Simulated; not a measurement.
# Zr: a trial structure relaxed, part 3 of 3

Aim: relax Zr from this start, Te type (C2/m, No. 12), and see where it ends.

DFT PBE, scalar-relativistic, plane waves, PAW. Earlier steps stand in the parts before.

## 4. The relaxation

The input, input.yaml:

```yaml
crystal:
  lattice:
    - [-1.756065298, 1.756065298, 1.8460030171]
    - [1.756065298, -1.756065298, 1.8460030171]
    - [1.756065298, 1.756065298, -1.8460030171]
  atoms:
    - { symbol: Zr, position: [0.0, 0.0, 0.0] }
basis:
  ecutwfc: 420
kpoints:
  mp_grid: { grid: [22, 22, 22] }
hamiltonian:
  xc: pbe
scf:
  occupations: { method: gaussian, width: 0.1 }
output:
  forces: true
  stress: true
  eigenvalues: true
relax:
  adjacent_minimum: "off"
  f_tol: 0.01
  max_steps: 80
  cell: { stress_tol: 0.05 }
```

Output:

```text
Warning: RAYON_NUM_THREADS=1 ignored (pool sized by the plan → 1); use --threads N
Engine: dft, x86_64-unknown-linux-gnu
Pseudopotentials: kind: paw
Pseudopotential: Zr, paw, valence charge 12, recommended cutoff 420 eV (normal), Zr.paw
Functional definition: PBE
  parameter kappa = 0.804
  parameter beta = 0.06672455060314922
  exchange = pbe_x(kappa = kappa, mu = beta*pi^2/3)
  correlation = pbe_c(beta = beta)
Crystal: 1 atoms, lattice volume = 22.771 Å³
Basis set: ecut = 420 eV, 431 PW (Γ), exchange–correlation on 48×48×48 points (8 copies of the dense FFT grid, shifted against one another)
Bands: 10, of which v1, the nominal top of the filled ones, is band 6 counted from 1 (5 counted from 0)
Symmetry: 16 space group operations
Space group: I4/mmm (ITA 139), of the structure as read, at distance tolerance 2.8e-5 Å
k-points: 834 of 10648
Non-local potential: Zr, projectors of the file, l = 0: 3, l = 1: 2, l = 2: 2, l = 3: 2
PAW form: soft (Blöchl's): semilocal exchange-correlation on the pseudo side does not see the compensation charge
PAW one-centre angular grid: Zr, 590 points (default); XC on 64 Gauss nodes
Initial density: superposition of atomic densities (neutral atoms: chi_scale 0, normalization atom), corrected by the library's trained network
Initial wavefunctions: pseudopotential atomic-orbital guess
Functional: x = pbe(κ = 0.804, μ = 0.2195149727645171), c = pbe(β = 0.06672455060314922)
SCF iter   1: F=—  HF=-4183.758109 eV  |F-HF|=—  |Δ(HF+E_count)|=         —  Δρ=2.41e-3  dr2=9.73e-4  ethr=1.77e-3  ⟨swp⟩=5.0  Hψ=47134  notcnv=0
preconditioner: auto → none  [metal: Δε(μ)=0.003 eV  Ē_g=5.018 eV  σ=0.100 eV  W_gap=0.01  n_scr=0 (ndim 8)  ℏωp=15.6 eV  f_vac=0.000  D(μ)=1.77/eV (n_scr^D=18)]
SCF iter   2: F=—  HF=-4183.757591 eV  |F-HF|=—  |Δ(HF+E_count)|=   5.18e-4  Δρ=9.51e-4  dr2=1.04e-4  ethr=8.11e-6  ⟨swp⟩=1.8  Hψ=16059  notcnv=0
SCF iter   3: F=—  HF=-4183.757623 eV  |F-HF|=—  |Δ(HF+E_count)|=   3.22e-5  Δρ=2.27e-4  dr2=5.70e-6  ethr=8.64e-7  ⟨swp⟩=1.1  Hψ=8593  notcnv=0
SCF iter   4: F=—  HF=-4183.757625 eV  |F-HF|=—  |Δ(HF+E_count)|=   2.41e-6  Δρ=2.22e-5  dr2=3.61e-8  ethr=4.75e-8  ⟨swp⟩=2.0  Hψ=9879  notcnv=0
iter 5 did not close the SCF: its close was put off for the readings that it lacked (scf_convergence_deferred on its scf_iter line)
SCF iter   5: F=-4183.757625 eV  HF=-4183.757625 eV  |F-HF|=3.37e-11  |Δ(HF+E_count)|=   5.15e-8  Δρ=4.00e-6  dr2=1.34e-9  ethr=3.01e-10  ⟨swp⟩=2.1  Hψ=13334  notcnv=0
SCF iter   6: F=-4183.757625 eV  HF=-4183.757625 eV  |F-HF|=2.73e-12  |Δ(HF+E_count)|=  1.07e-10  Δρ=2.96e-7  dr2=9.96e-12  ethr=1.12e-11  ⟨swp⟩=1.2  Hψ=25564  notcnv=0
SCF 1 converged in 6 iterations: F = -4183.757625 eV  dr2 = 9.96e-12
relax step   1: F+E_penalty+E_count = -4183.75762530 eV  Δ(F+E_penalty+E_count) = +0.000e0 eV  max|allowed force component| = 0.000e0 eV/Å  Δτ_max = 0.0000 Å  P = +0.218 GPa  Ω = 22.771 Å³  (6 SCF iters, dr2 threshold 1.00e-7 eV, accepted)
Crystal: 1 atoms, lattice volume = 22.873 Å³
Basis set: ecut = 420 eV, 455 PW (Γ), exchange–correlation on 48×48×48 points (8 copies of the dense FFT grid, shifted against one another)
Initial density: handed on by an earlier stage of this run
Initial wavefunctions: those handed on with the density
iter 1 solved again at ethr=6.87e-8 eV; its pass at ethr=3.10e-3 eV (dr2=8.25e-6 eV) is discarded
SCF iter   1: F=—  HF=-4183.757847 eV  |F-HF|=—  |Δ(HF+E_count)|=         —  Δρ=2.20e-4  dr2=4.80e-6  ethr=6.87e-8  ⟨swp⟩=3.2  Hψ=60718  notcnv=0
preconditioner: auto → none  [metal: Δε(μ)=0.001 eV  Ē_g=5.002 eV  σ=0.100 eV  W_gap=0.00  n_scr=0 (ndim 8)  ℏωp=15.5 eV  f_vac=0.000  D(μ)=1.79/eV (n_scr^D=18)]
SCF iter   2: F=—  HF=-4183.757847 eV  |F-HF|=—  |Δ(HF+E_count)|=   1.60e-7  Δρ=1.08e-4  dr2=1.18e-6  ethr=4.00e-8  ⟨swp⟩=1.0  Hψ=8340  notcnv=0
SCF iter   3: F=-4183.757847 eV  HF=-4183.757847 eV  |F-HF|=6.71e-9  |Δ(HF+E_count)|=   3.41e-7  Δρ=6.65e-6  dr2=9.61e-9  ethr=8.33e-10  ⟨swp⟩=3.1  Hψ=30282  notcnv=0
SCF 2 converged in 3 iterations: F = -4183.757847 eV  dr2 = 9.61e-9
relax step   2: F+E_penalty+E_count = -4183.75784712 eV  Δ(F+E_penalty+E_count) = -2.218e-4 eV  max|allowed force component| = 0.000e0 eV/Å  Δτ_max = 0.0000 Å  P = -0.159 GPa  Ω = 22.873 Å³  energy of the carried Pulay correction = -1.044e-5 eV  (3 SCF iters, dr2 threshold 1.00e-7 eV, accepted)
Crystal: 1 atoms, lattice volume = 22.931 Å³
iter 1 solved again at ethr=4.44e-7 eV; its pass at ethr=3.10e-3 eV (dr2=5.33e-5 eV) is discarded
SCF iter   1: F=—  HF=-4183.758439 eV  |F-HF|=—  |Δ(HF+E_count)|=         —  Δρ=6.20e-4  dr2=4.09e-5  ethr=4.44e-7  ⟨swp⟩=2.7  Hψ=63016  notcnv=0
preconditioner: auto → none  [metal: Δε(μ)=0.002 eV  Ē_g=4.990 eV  σ=0.100 eV  W_gap=0.01  n_scr=0 (ndim 8)  ℏωp=15.5 eV  f_vac=0.000  D(μ)=1.81/eV (n_scr^D=18)]
SCF iter   2: F=—  HF=-4183.758444 eV  |F-HF|=—  |Δ(HF+E_count)|=   5.54e-6  Δρ=3.15e-4  dr2=1.02e-5  ethr=3.40e-7  ⟨swp⟩=1.0  Hψ=8340  notcnv=0
SCF iter   3: F=-4183.758447 eV  HF=-4183.758447 eV  |F-HF|=5.89e-8  |Δ(HF+E_count)|=   2.88e-6  Δρ=2.05e-5  dr2=8.92e-8  ethr=8.33e-10  ⟨swp⟩=4.0  Hψ=33802  notcnv=0
SCF 3 converged in 3 iterations: F = -4183.758447 eV  dr2 = 8.92e-8
relax step   3: F+E_penalty+E_count = -4183.75844730 eV  Δ(F+E_penalty+E_count) = -6.002e-4 eV  max|allowed force component| = 0.000e0 eV/Å  Δτ_max = 0.0000 Å  P = -0.306 GPa  Ω = 22.931 Å³  energy of the carried Pulay correction = -1.610e-5 eV  (3 SCF iters, dr2 threshold 1.00e-7 eV, accepted)
[... from here on, the SCF cycles and remarks between the steps are left out ...]
relax step   4: F+E_penalty+E_count = -4183.76297730 eV  Δ(F+E_penalty+E_count) = -4.530e-3 eV  max|allowed force component| = 0.000e0 eV/Å  Δτ_max = 0.0000 Å  P = +0.059 GPa  Ω = 22.961 Å³  energy of the carried Pulay correction = -1.766e-5 eV  (5 SCF iters, dr2 threshold 1.00e-7 eV, accepted)
relax step   5: F+E_penalty+E_count = -4183.77554650 eV  Δ(F+E_penalty+E_count) = -1.257e-2 eV  max|allowed force component| = 0.000e0 eV/Å  Δτ_max = 0.0000 Å  P = +0.536 GPa  Ω = 22.967 Å³  energy of the carried Pulay correction = -1.674e-5 eV  (5 SCF iters, dr2 threshold 1.00e-7 eV, accepted)
relax step   6: F+E_penalty+E_count = -4183.79109228 eV  Δ(F+E_penalty+E_count) = -1.555e-2 eV  max|allowed force component| = 0.000e0 eV/Å  Δτ_max = 0.0000 Å  P = +0.725 GPa  Ω = 22.970 Å³  energy of the carried Pulay correction = -1.553e-5 eV  (5 SCF iters, dr2 threshold 1.00e-7 eV, accepted)
relax step   7: F+E_penalty+E_count = -4183.79768010 eV  Δ(F+E_penalty+E_count) = -6.588e-3 eV  max|allowed force component| = 0.000e0 eV/Å  Δτ_max = 0.0000 Å  P = +0.219 GPa  Ω = 23.095 Å³  energy of the carried Pulay correction = -2.676e-5 eV  (4 SCF iters, dr2 threshold 1.00e-7 eV, accepted)
relax step   8: F+E_penalty+E_count = -4183.79771356 eV  Δ(F+E_penalty+E_count) = -3.346e-5 eV  max|allowed force component| = 0.000e0 eV/Å  Δτ_max = 0.0000 Å  P = +0.009 GPa  Ω = 23.146 Å³  energy of the carried Pulay correction = -3.201e-5 eV  (2 SCF iters, dr2 threshold 1.00e-7 eV, accepted)
relax step   9: F+E_penalty+E_count = -4183.80036737 eV  Δ(F+E_penalty+E_count) = -2.654e-3 eV  max|allowed force component| = 0.000e0 eV/Å  Δτ_max = 0.0000 Å  P = +0.170 GPa  Ω = 23.146 Å³  stress off target by 4.97e-1 GPa  SCF on the basis re-selected at this cell (its energy is not comparable with the rows above)  (6 SCF iters)
relax step  10: F+E_penalty+E_count = -4183.80067563 eV  Δ(F+E_penalty+E_count) = -3.083e-4 eV  max|allowed force component| = 0.000e0 eV/Å  Δτ_max = 0.0000 Å  P = +0.016 GPa  Ω = 23.187 Å³  energy of the carried Pulay correction = -4.233e-6 eV  (3 SCF iters, dr2 threshold 1.00e-7 eV, accepted)
relax step  11: F+E_penalty+E_count = -4183.80073257 eV  Δ(F+E_penalty+E_count) = -5.694e-5 eV  max|allowed force component| = 0.000e0 eV/Å  Δτ_max = 0.0000 Å  P = +0.005 GPa  Ω = 23.190 Å³  energy of the carried Pulay correction = -4.416e-6 eV  (3 SCF iters, dr2 threshold 5.67e-8 eV, accepted)
iter 1 solved again at ethr=3.06e-8 eV; its pass at ethr=3.10e-3 eV (dr2=3.68e-6 eV) is discarded
SCF iter   1: F=—  HF=-4183.800738 eV  |F-HF|=—  |Δ(HF+E_count)|=         —  Δρ=1.91e-5  dr2=6.50e-9  ethr=3.06e-8  ⟨swp⟩=3.4  Hψ=72418  notcnv=0
SCF iter   2: F=—  HF=-4183.800738 eV  |F-HF|=—  |Δ(HF+E_count)|=   1.33e-7  Δρ=9.50e-6  dr2=1.51e-9  ethr=5.41e-11  ⟨swp⟩=2.2  Hψ=11808  notcnv=0
SCF iter   3: F=—  HF=-4183.800738 eV  |F-HF|=—  |Δ(HF+E_count)|=   3.09e-8  Δρ=6.42e-7  dr2=3.39e-11  ethr=1.26e-11  ⟨swp⟩=2.3  Hψ=13410  notcnv=0
SCF iter   4: F=-4183.800738 eV  HF=-4183.800738 eV  |F-HF|=1.82e-12  |Δ(HF+E_count)|=  7.28e-11  Δρ=8.07e-8  dr2=5.79e-13  ethr=1.00e-12  ⟨swp⟩=5.0  Hψ=28734  notcnv=0
SCF 12 converged in 4 iterations: F = -4183.800738 eV  dr2 = 5.79e-13
relax step  12: F+E_penalty+E_count = -4183.80073838 eV  Δ(F+E_penalty+E_count) = -5.806e-6 eV  max|allowed force component| = 0.000e0 eV/Å  Δτ_max = 0.0000 Å  P = +0.005 GPa  Ω = 23.190 Å³  stress off target by 6.17e-3 GPa  SCF on the basis re-selected at this cell (its energy is not comparable with the rows above)  (4 SCF iters)
basis re-selected at this cell: Δ(F+E_penalty+E_count) = -5.806e-6 eV, ΔP = -0.000 GPa vs the last step (what re-selecting the basis moved, of the pressure what is left beyond the Pulay correction that the steps carried, after the strain that the cell walked since its last selection, with what the two solves' SCF thresholds leave and, on support functions, any second-order correction that the steps lacked; it is no measure of the basis error at this ecutwfc). This SCF's stress stands 6.17e-3 GPa from its target on what of the cell is left free (relax.cell.stress_tol is 5.00e-2 GPa) and its largest allowed force component is 0.00e0 eV/Å (relax.f_tol is 1.00e-2 eV/Å): within both
SCF converged after 4 iterations
Free energy (F): -4183.800738 eV
Harris-Foulkes:  -4183.800738 eV  (|F-HF|=1.82e-12)
Internal energy: -4183.792877 eV  (E = F + TS)
E sigma→0 (E₀):  -4183.796808 eV
Entropy (-TS):   -0.007862 eV (-7.862 meV/atom)
Fermi energy:    13.961216 eV
--- Per-component energies (eV) ---
  E_band       = -95.812936
  E_kinetic    = 332.811408
  E_local      = -625.063327  (includes V_loc(G=0)·N_el)
  E_nonlocal   = 80.620899
  E_hartree    = 193.545467
  E_xc         = -161.465229
  E_vxc        = -190.677103  (∫ρ·V_xc dr)
  E_paw        = -2954.154640  (= ΣΔE_a)
  E_vpaw       = -80.595775  (= ΣTr[D̂ρ^β])
  E_aug_tail   = 0.000025  (compensation charges beyond the density's cutoff)
  E_ewald      = -1050.087479
  E_smearing   = -0.007862  (= −TS)
  E_closure    = 0.000000  (closes the sum)
  Σ components = -4183.800738   (vs F -4183.800738, Δ=0.00e0)
--- Forces (eV/Å), atoms counted from 1 ---
  atom   1  Zr     0.00000000     0.00000000     0.00000000
  max |Σ_I F_I| component: 4.93e-32 eV/Å
--- Stress (GPa, compression-positive) ---
        0.006174       0.000000      -0.000000
        0.000000       0.006174       0.000000
       -0.000000       0.000000       0.002264
  P = ⅓ Tr σ = 0.0049 GPa (0.049 kbar)
--- Band table (eV; the first three rows and the last of 834) ---
  k-point 0: bands = ["-34.7215", "-12.2391", "-12.2391", "-12.2391", "8.4120", "14.9411", "14.9422", "14.9422", "17.3644", "17.3660"]
  k-point 1: bands = ["-34.7177", "-12.2597", "-12.2463", "-12.2462", "8.5018", "14.8394", "14.9939", "14.9950", "17.2459", "17.3948"]
  k-point 2: bands = ["-34.7066", "-12.3194", "-12.2671", "-12.2671", "8.7647", "14.5577", "15.1521", "15.1531", "16.9091", "17.4835"]
  k-point 833: bands = ["-34.5318", "-13.1467", "-12.5837", "-12.5837", "10.9744", "11.7690", "16.9733", "19.1587", "19.6627", "19.6627"]
--- Relaxed structure (10 steps of the walk, 10 accepted, 2 SCFs on fresh bases) ---
  F+E_penalty+E_count = -4183.80073838 eV   max|allowed force component| = 0.000e0 eV/Å   (the final SCF, on the basis selected at the relaxed cell)
  cell:  # Å, volume = 23.1897 Å³
    - [-1.6003829145355675, 1.6003829145355675, 2.263536379928499]
    - [1.6003829145355675, -1.6003829145355675, 2.263536379928499]
    - [1.6003829145355675, 1.6003829145355675, -2.263536379928499]
  atoms:
    - { symbol: Zr, position: [0.0, 0.0, 0.0] }
```

It took 2.3 min on 1 thread of an x86-64 CPU, shared host; peak memory 0.58 GiB.

Relaxation path:

```
step  energy from step 1 (eV/cell)  largest force component (eV/Å)  pressure (GPa)  volume (Å³)
   1                        0.0000                          0.0000            0.22        22.77
   2                       -0.0002                          0.0000           -0.16        22.87
   3                       -0.0008                          0.0000           -0.31        22.93
   4                       -0.0054                          0.0000            0.06        22.96
   5                       -0.0179                          0.0000            0.54        22.97
   6                       -0.0335                          0.0000            0.73        22.97
   7                       -0.0401                          0.0000            0.22        23.09
   8                       -0.0401                          0.0000            0.01        23.15
   9                       -0.0427                          0.0000            0.17        23.15
  10                       -0.0431                          0.0000            0.02        23.19
  11                       -0.0431                          0.0000            0.00        23.19
  12                       -0.0431                          0.0000            0.00        23.19
```

Step 1 is the start. Steps 9, 12 each repeat the geometry before them on a plane-wave basis chosen anew, so the energy can jump there without any move.

Lengths and angles in the start's conventional setting:

|  | before | after | change |
| --- | --- | --- | --- |
| a (Å) | 3.512 | 3.201 | -8.9 % |
| b (Å) | 3.512 | 3.201 | -8.9 % |
| c (Å) | 3.692 | 4.527 | +22.6 % |
| volume (Å³/atom) | 22.77 | 23.19 | +1.8 % |
| shortest distance (Å) | 3.094 | 3.201 | +3.4 % |
| space group (0.01 Å) | I4/mmm | Fm-3m | changed |

## 5. Results

What follows sums up all 3 parts. Changes of volume or cell count from the first structure of part 1.

```
           quantity                                                                      value
cell (conventional)  a = 4.527 Å, b = 4.527 Å, c = 4.527 Å, α = 90.00°, β = 90.00°, γ = 90.00°
        space group                                                            Fm-3m (No. 225)
             volume                                                              23.19 Å³/atom
    gap on the mesh                                                               none (metal)
```

What this shows: The structure ended in another space group than at the start: C2/m to Fm-3m.
